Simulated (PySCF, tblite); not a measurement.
# C₄H₁₃BN₂: geometry, infrared bands and NMR shifts

Aim: predict the infrared bands and NMR shifts of C₄H₁₃BN₂ (`CC[B@H-]1NCC[NH2+]1`).

Computed with tblite 0.8.0 and PySCF 2.14.0, with density-fitted response routines of our own, on a single molecule in the gas phase. Atoms are numbered from 0 throughout.

### Step 1. Starting geometry

20 atoms, charge 0, multiplicity 1; geometry from: force field or distance geometry start.

Bonds of the start (Å): C0–C1 1.52, C1–B2 1.58, B2–N3 1.54, N3–C4 1.46, C4–C5 1.50, C5–N6 1.47, N6–B2 1.51, C0–H7 1.11, C0–H8 1.11, C0–H9 1.11, C1–H10 1.11, C1–H11 1.10, B2–H12 1.20, N3–H13 1.04, C4–H14 1.10, C4–H15 1.11, C5–H16 1.10, C5–H17 1.12, N6–H18 1.05, N6–H19 1.04.

### Step 2. Optimising the geometry with GFN2-xTB

Job settings and geometry (Å):

```
{"job": {"kind": "relax", "xc": "GFN2-xTB", "basis": "xTB"}, "charge": 0, "multiplicity": 1}
C      2.454200    -0.411100    -0.294600
C      1.517200     0.737900    -0.616000
B      0.131300     0.652600     0.131000
N     -1.013000     1.139200    -0.773800
C     -2.014700     0.081500    -0.717200
C     -1.752000    -0.736100     0.510500
N     -0.285600    -0.749300     0.515000
H      2.895200    -0.741400    -1.260400
H      1.963200    -1.250800     0.243100
H      3.239200    -0.041200     0.403900
H      2.031200     1.669900    -0.298700
H      1.308600     0.744300    -1.694000
H      0.119100     1.355000     1.105600
H     -1.438200     2.007400    -0.399800
H     -1.984900    -0.507900    -1.642200
H     -2.994100     0.592800    -0.627800
H     -2.163400    -0.298700     1.436600
H     -2.082800    -1.791700     0.340400
H      0.077000    -1.020700     1.459800
H     -0.012700    -1.420900    -0.234200
```

On the command line:

```
OMP_NUM_THREADS=1 python probes_run.py task.json out
```

The driver reads the jobs from task.json and runs them one after another.

Output:

```text
step      E/eV     max force
  0    -605.15109    2.806
  1    -605.46636    1.199
  2    -605.58144    0.768
  3    -605.67716    0.603
  4    -605.73684    0.616
  5    -605.77309    0.573
  6    -605.79599    0.314
  7    -605.80979    0.273
  8    -605.81873    0.233
  9    -605.82630    0.237
 10    -605.83150    0.153
 11    -605.83534    0.126
 12    -605.83889    0.149
 13    -605.84275    0.191
 14    -605.84683    0.204
 15    -605.85049    0.130
 16    -605.85380    0.144
 17    -605.85787    0.201
 18    -605.86420    0.247
 19    -605.87334    0.308
 20    -605.88410    0.250
 21    -605.89494    0.251
 22    -605.90560    0.258
 23    -605.91678    0.291
 24    -605.92917    0.303
 25    -605.93995    0.223
 26    -605.94927    0.229
 27    -605.95489    0.322
 28    -605.96612    0.396
 29    -605.97606    0.297
 30    -605.99524    0.297
 31    -606.00166    0.304
 32    -606.01660    0.184
 33    -606.02406    0.197
 34    -606.03042    0.192
 35    -606.03617    0.241
 36    -606.04218    0.177
 37    -606.04870    0.143
 38    -606.05169    0.126
 39    -606.05521    0.120
 40    -606.05822    0.137
 41    -606.06126    0.147
 42    -606.06356    0.130
 43    -606.06531    0.091
 44    -606.06668    0.076
 45    -606.06772    0.081
 46    -606.06857    0.085
 47    -606.06934    0.083
 48    -606.07016    0.089
 49    -606.07105    0.095
 50    -606.07203    0.085
 51    -606.07293    0.065
 52    -606.07360    0.052
 53    -606.07410    0.045
 54    -606.07462    0.066
 55    -606.07526    0.068
 56    -606.07593    0.069
 57    -606.07656    0.066
 58    -606.07723    0.066
 59    -606.07813    0.074
 60    -606.07934    0.076
 61    -606.08065    0.072
 62    -606.08172    0.071
 63    -606.08252    0.066
 64    -606.08328    0.061
 65    -606.08399    0.052
 66    -606.08454    0.043
 67    -606.08496    0.046
 68    -606.08538    0.049
 69    -606.08588    0.049
 70    -606.08640    0.046
 71    -606.08686    0.042
 72    -606.08724    0.053
 73    -606.08761    0.051
 74    -606.08806    0.050
 75    -606.08868    0.072
 76    -606.08957    0.103
 77    -606.09090    0.117
 78    -606.09251    0.097
 79    -606.09421    0.084
 80    -606.09548    0.093
 81    -606.09674    0.110
 82    -606.09773    0.090
 83    -606.09878    0.058
 84    -606.09919    0.043
 85    -606.09951    0.034
 86    -606.09976    0.030
 87    -606.10000    0.038
 88    -606.10017    0.035
 89    -606.10029    0.034
 90    -606.10042    0.029
 91    -606.10057    0.032
 92    -606.10068    0.022
 93    -606.10073    0.016
 94    -606.10076    0.014
 95    -606.10079    0.013
 96    -606.10083    0.017
 97    -606.10086    0.014
 98    -606.10089    0.013
 99    -606.10091    0.013
100    -606.10093    0.015
101    -606.10095    0.017
102    -606.10097    0.013
103    -606.10100    0.010
104    -606.10102    0.011
105    -606.10105    0.012
106    -606.10108    0.010
107    -606.10110    0.010
108    -606.10112    0.011
109    -606.10113    0.009
```

The steps of the relaxation: (not every step is listed)

| step | energy from step 0 (eV) | largest force (eV/Å) |
| --- | --- | --- |
| 0 | 0.0000 | 2.8057 |
| 1 | -0.3153 | 1.1986 |
| 2 | -0.4304 | 0.7680 |
| 3 | -0.5261 | 0.6027 |
| 4 | -0.5858 | 0.6163 |
| 5 | -0.6220 | 0.5735 |
| 6 | -0.6449 | 0.3136 |
| 7 | -0.6587 | 0.2734 |
| 8 | -0.6676 | 0.2334 |
| 17 | -0.7068 | 0.2013 |
| 26 | -0.7982 | 0.2294 |
| 35 | -0.8851 | 0.2413 |
| 44 | -0.9156 | 0.0758 |
| 53 | -0.9230 | 0.0455 |
| 62 | -0.9306 | 0.0709 |
| 71 | -0.9358 | 0.0423 |
| 80 | -0.9444 | 0.0929 |
| 89 | -0.9492 | 0.0341 |
| 98 | -0.9498 | 0.0132 |
| 104 | -0.9499 | 0.0113 |
| 105 | -0.9500 | 0.0117 |
| 106 | -0.9500 | 0.0104 |
| 107 | -0.9500 | 0.0101 |
| 108 | -0.9500 | 0.0109 |
| 109 | -0.9500 | 0.0085 |

Distances of close pairs at the start and the end, largest changes first:

| bond | before (Å) | after (Å) | change (Å) |
| --- | --- | --- | --- |
| B2–N6 | 1.512 | 1.748 | +0.235 |
| C4–C5 | 1.498 | 1.552 | +0.053 |
| C1–B2 | 1.577 | 1.624 | +0.048 |
| B2–N3 | 1.538 | 1.502 | -0.036 |
| N6–H18 | 1.048 | 1.013 | -0.035 |
| N6–H19 | 1.043 | 1.014 | -0.029 |
| C5–H17 | 1.119 | 1.092 | -0.027 |
| C0–H9 | 1.114 | 1.088 | -0.026 |

The final coordinates are the input of the step that follows.

### Step 3. Harmonic vibrations with GFN2-xTB

Job settings and geometry (Å):

```
{"job": {"kind": "ir", "xc": "GFN2-xTB", "basis": "xTB"}, "charge": 0, "multiplicity": 1}
C      2.576799    -0.270668    -0.313651
C      1.335318     0.435078    -0.862964
B      0.202045     0.767768     0.252162
N     -1.054546     1.372032    -0.306696
C     -1.917120     0.312204    -0.745076
C     -1.838073    -0.790072     0.344038
N     -0.419792    -0.800434     0.708166
H      3.331758    -0.406042    -1.088132
H      2.338605    -1.257076     0.088744
H      3.016965     0.316362     0.489351
H      1.658028     1.376601    -1.310244
H      0.933055    -0.161947    -1.686919
H      0.608694     1.290751     1.239363
H     -1.538681     1.983933     0.336382
H     -1.530376    -0.094608    -1.684660
H     -2.945750     0.640792    -0.905286
H     -2.427581    -0.483782     1.210633
H     -2.187193    -1.765457    -0.002078
H     -0.251960    -1.000558     1.686519
H      0.104656    -1.454197     0.137614
```

Output:

```text
mode    cm-1     km/mol
  1      81.8      1.69
  2      88.3      1.38
  3     173.4      2.95
  4     206.6      3.20
  5     259.9      2.58
  6     329.7      3.76
  7     381.3      5.74
  8     450.0     97.78
  9     536.9      4.32
 10     583.2      9.86
 11     642.8     17.60
 12     707.7     90.30
 13     747.1     32.78
 14     845.8     20.12
 15     884.9     12.37
 16     898.7     22.73
 17     932.5      4.14
 18     957.2    117.30
 19     978.9     11.37
 20    1020.3     83.76
 21    1036.1      8.48
 22    1050.8     53.91
 23    1064.6     39.90
 24    1088.8     13.65
 25    1092.9      1.83
 26    1133.7    147.15
 27    1164.9     56.31
 28    1192.3     28.38
 29    1234.4     25.61
 30    1254.6      3.32
 31    1286.1     14.78
 32    1303.3      3.10
 33    1315.7     14.28
 34    1375.0     20.33
 35    1417.0      0.69
 36    1465.7      0.65
 37    1479.2      2.42
 38    1501.8     32.99
 39    1517.1      9.23
 40    1521.3      1.11
 41    1524.9      8.15
 42    2460.6    244.65
 43    2931.5     18.84
 44    2942.8     91.68
 45    2960.9     56.37
 46    2969.3     78.40
 47    2970.4     69.91
 48    2985.3     47.15
 49    2994.5     80.68
 50    2999.3     81.00
 51    3030.6     51.83
 52    3404.0     11.31
 53    3413.1     26.05
 54    3426.9      3.36
```

Which atoms move in the most intense modes:

| cm⁻¹ | km/mol | atoms |
| --- | --- | --- |
| 450 | 97.8 | B2 46 %, N6 23 % |
| 708 | 90.3 | H13 62 %, N3 17 % |
| 957 | 117.3 | H12 48 %, B2 10 % |
| 1020 | 83.8 | H12 17 %, H19 14 % |
| 1134 | 147.2 | N3 28 %, B2 20 %, C4 18 % |
| 2461 | 244.7 | H12 93 % |
| 2943 | 91.7 | H11 76 % |
| 2999 | 81.0 | H7 56 %, H10 33 % |

### Step 4. NMR shieldings: PBE0/pcSseg-1

Settings changed since step 3:

```diff
@@ -1,2 +1,2 @@
-{"job": {"kind": "ir", "xc": "GFN2-xTB", "basis": "xTB"}, "charge": 0, "multiplicity": 1}
+{"job": {"kind": "nmr", "xc": "PBE0", "basis": "pcSseg-1"}, "charge": 0, "multiplicity": 1}
 C      2.576799    -0.270668    -0.313651
```

Level: GIAO PBE0/pcSseg-1 NMR shielding, non-relativistic, gas phase.

Output:

```text
coarse grid: 15616 points
cycle   1  E = -294.1076580114  dE =  7.137e-01  |g| = 5.798e-01  |ddm| = 3.739e+00
cycle   2  E = -294.0611293352  dE =  4.653e-02  |g| = 7.441e-01  |ddm| = 1.793e+00
cycle   3  E = -294.2006248500  dE = -1.395e-01  |g| = 8.516e-02  |ddm| = 1.150e+00
cycle   4  E = -294.2018564222  dE = -1.232e-03  |g| = 3.602e-02  |ddm| = 9.598e-02
cycle   5  E = -294.2021409307  dE = -2.845e-04  |g| = 7.755e-03  |ddm| = 3.884e-02
cycle   6  E = -294.2021547605  dE = -1.383e-05  |g| = 1.616e-03  |ddm| = 8.782e-03
cycle   7  E = -294.2021553493  dE = -5.888e-07  |g| = 4.021e-04  |ddm| = 1.751e-03
final grid: 147864 points
cycle   8  E = -294.2386665735  dE = -6.768e-05  |g| = 1.010e-02  |ddm| = 4.078e-02
cycle   9  E = -294.2386562835  dE =  1.029e-05  |g| = 1.218e-02  |ddm| = 2.406e-02
cycle  10  E = -294.2386925742  dE = -3.629e-05  |g| = 8.137e-04  |ddm| = 1.278e-02
cycle  11  E = -294.2386926914  dE = -1.172e-07  |g| = 3.495e-04  |ddm| = 1.034e-03
cycle  12  E = -294.2386927166  dE = -2.521e-08  |g| = 6.176e-05  |ddm| = 3.447e-04
cycle  13  E = -294.2386927174  dE = -8.216e-10  |g| = 2.026e-05  |ddm| = 9.801e-05
converged SCF energy = -294.2386927174

GIAO shielding tensors (ppm)
atom      isotropic    diamagn.    paramagn.     s11        s22        s33       span
  0 C      172.652     246.940     -74.288    164.584    167.603    185.770     21.185
  1 C      169.378     250.646     -81.267    158.990    169.208    179.938     20.948
  2 B       98.491     186.668     -88.176     78.500    105.946    111.028     32.528
  3 N      219.501     319.403     -99.903    203.405    217.652    237.445     34.040
  4 C      134.698     245.612    -110.914     95.247    144.190    164.657     69.410
  5 C      139.574     246.134    -106.559    115.225    150.905    152.593     37.368
  6 N      207.417     322.715    -115.298    198.874    206.252    217.124     18.250
  7 H       30.364      28.263       2.101     25.370     27.701     38.020     12.650
  8 H       31.596      31.575       0.021     26.786     31.632     36.370      9.584
  9 H       30.623      29.749       0.874     26.499     28.470     36.901     10.402
 10 H       31.052      31.597      -0.545     25.283     30.432     37.441     12.159
 11 H       31.640      33.640      -1.999     27.146     32.724     35.051      7.905
 12 H       28.369      31.979      -3.610     26.524     27.782     30.800      4.276
 13 H       31.217      32.700      -1.483     22.802     28.429     42.419     19.617
 14 H       28.716      30.465      -1.749     24.303     26.856     34.989     10.686
 15 H       28.465      28.883      -0.419     23.391     26.732     35.271     11.881
 16 H       29.911      29.862       0.049     24.326     27.684     37.725     13.398
 17 H       28.881      29.028      -0.147     24.364     26.917     35.362     10.999
 18 H       28.662      32.706      -4.044     21.141     25.285     39.559     18.419
 19 H       29.542      34.467      -4.925     22.340     27.146     39.139     16.799
```

Wall time 54 s (1 thread of Arm Neoverse N1, shared host); peak memory 0.84 GiB.

Shifts follow as δ = σ(reference) − σ, with reference shieldings (ppm) from runs at the same level and on the same kind of geometry: 1H TMS 31.72, 13C TMS 186.9, 15N NH3 267.7, 11B BF3·OEt2 100.1. The references are single molecules in the gas phase, so shifts against H2O, NH3, PH3, H3PO4 or CFCl3 are not on the usual liquid scales and can be off by tens of ppm. Atoms listed in one row are averaged.

| atoms | environment | σ (ppm) | δ (ppm) | δ scaled to CDCl3 |
| --- | --- | --- | --- | --- |
| C4 | sp3 CH2 bonded to N | 134.7 | 52.2 | 49.1 |
| C5 | sp3 CH2 bonded to N | 139.6 | 47.4 | 44.3 |
| C1 | sp3 CH2 bonded to B | 169.4 | 17.5 | 15.2 |
| C0 | methyl carbon | 172.7 | 14.3 | 12.0 |
| H12 | hydrogen on a boron bonded to C, 2 N, in a 5-membered ring | 28.37 | 3.35 | – |
| H15 | hydrogen on an sp3 CH2 bonded to N | 28.46 | 3.25 | 3.17 |
| H18 | hydrogen on a donor nitrogen of a Lewis adduct | 28.66 | 3.06 | – |
| H14 | hydrogen on an sp3 CH2 bonded to N | 28.72 | 3.00 | 2.93 |
| H17 | hydrogen on an sp3 CH2 bonded to N | 28.88 | 2.84 | 2.78 |
| H19 | hydrogen on a donor nitrogen of a Lewis adduct | 29.54 | 2.18 | – |
| H16 | hydrogen on an sp3 CH2 bonded to N | 29.91 | 1.81 | 1.81 |
| H7, H8, H9 | hydrogen on a methyl carbon | 30.86 | 0.86 | 0.91 |
| H10 | hydrogen on an sp3 CH2 bonded to B | 31.05 | 0.66 | 0.73 |
| H13 | hydrogen on a nitrogen bonded to C, B, in a 5-membered ring | 31.22 | 0.50 | – |
| H11 | hydrogen on an sp3 CH2 bonded to B | 31.64 | 0.08 | 0.18 |
| B2 | boron bonded to C, 2 N, H, in a 5-membered ring | 98.5 | 1.6 | – |
| N6 | donor nitrogen of a Lewis adduct | 207.4 | 60.3 | – |
| N3 | nitrogen bonded to C, B, H, in a 5-membered ring | 219.5 | 48.2 | – |

The scaled column applies a straight-line fit of computed shieldings to shifts measured in CDCl3 (root-mean-square error 0.16 ppm for H, 1.9 ppm for C).

Charges from the same density, by scheme (e):

| atoms | Mulliken | IAO | Hirshfeld | ESP fit |
| --- | --- | --- | --- | --- |
| C0 | -0.28 | -0.41 | -0.13 | -0.22 |
| C1 | -0.46 | -0.39 | -0.16 | -0.18 |
| B2 | 0.34 | 0.04 | 0.05 | 0.59 |
| N3 | -0.53 | -0.49 | -0.24 | -1.00 |
| C4 | -0.09 | -0.15 | -0.03 | 0.29 |
| C5 | -0.08 | -0.19 | -0.02 | -0.25 |
| N6 | -0.45 | -0.33 | -0.06 | -0.36 |

Mayer bond orders: C0–C1 1.05, C1–B2 0.96, B2–N3 0.96, N3–C4 1.08, C4–C5 0.99, C5–N6 0.94, N6–B2 0.46.

Ring of atoms B2, N3, C4, C5, N6: NICS(0) -6.8, NICS(1) -4.1, NICS(1)zz -6.7 ppm (means of both faces).

Orbitals, density, ELF and potential are computed afterwards from the orbital file.

Frontier orbitals at PBE0/pcSseg-1, with the share of their density that lies nearest to each atom:

| orbital | energy (eV) | lies on |
| --- | --- | --- |
| HOMO | -5.81 | N3 58 %; H13 8 %; C1 6 % |
| LUMO | 0.63 | H18 27 %; H19 19 %; H16, H17 about 9 % each |

ELF in a plane through or near 8 of the atoms.

Ten even steps from '0' (0.00) to '9' (1.00):
```
0000000000000000000000000000
0000000000000000000000000000
0000000000000000000000000000
0000000000000000000000000000
0000000575000111001110000000
0000002999304763125520000000
0000002999507996447740000000
0000002999506997742740000000
0000245688201676623430000000
0001688236531132278620000000
0001799679357410255654100000
0000476355817411533799810000
0000000048654114675999920000
0000000299972036753799900000
0000000599980058741158300000
0000000399960047740000000000
0000000013200002210000000000
0000000000000000000000000000
0000000000000000000000000000
0000000000000000000000000000
```
The map spans 12.0 Å across and 8.8 Å up, centred on the molecule. Atoms in the plane (x, y in Å): C0 (-2.6, 0.2), C1 (-1.4, -0.7), C4 (1.9, -0.7), C5 (1.9, 0.8), H8 (-2.3, 1.3), H10 (-1.8, -1.7), H15 (2.9, -1.1), H19 (-0.1, 1.4).

On the surface of density 0.002 e/bohr³ the electrostatic potential runs from -2.10 V near N3 to 2.12 V near H18.

### Step 5. Results

```
                                                              quantity                                                                 value
                             strongest single infrared mode (GFN2-xTB)                                                 2461 cm⁻¹, 245 km/mol
                                          zero-point energy (GFN2-xTB)                                                        111.8 kcal/mol
                                13C shifts against TMS (PBE0/pcSseg-1)                                            52.2, 47.4, 17.5, 14.3 ppm
1H shifts against TMS (PBE0/pcSseg-1, means over atoms taken as alike)  3.35, 3.25, 3.06, 3.00, 2.84, 2.18, 1.81, 0.86, 0.66, 0.50, 0.08 ppm
                           11B shifts against BF3·OEt2 (PBE0/pcSseg-1)                                                               1.6 ppm
                                15N shifts against NH3 (PBE0/pcSseg-1)                                                        60.3, 48.2 ppm
                                 surface potential, least and greatest                                                    -2.10 V and 2.12 V
```

In words: Relaxing lowered the energy by 0.950 eV in 109 steps; the close pair that moved most is B2–N6, from 1.512 to 1.748 Å. All 54 modes are real, so the xTB geometry is a minimum. The strongest single mode, at 2461 cm⁻¹, moves mainly H12. GFN2-xTB is a fitted tight-binding method: band positions and strengths are rough. Its intensities can rank the bands wrongly. At PBE0/pcSseg-1: The largest span, 69 ppm, is at C4, where the paramagnetic term is -111 ppm.
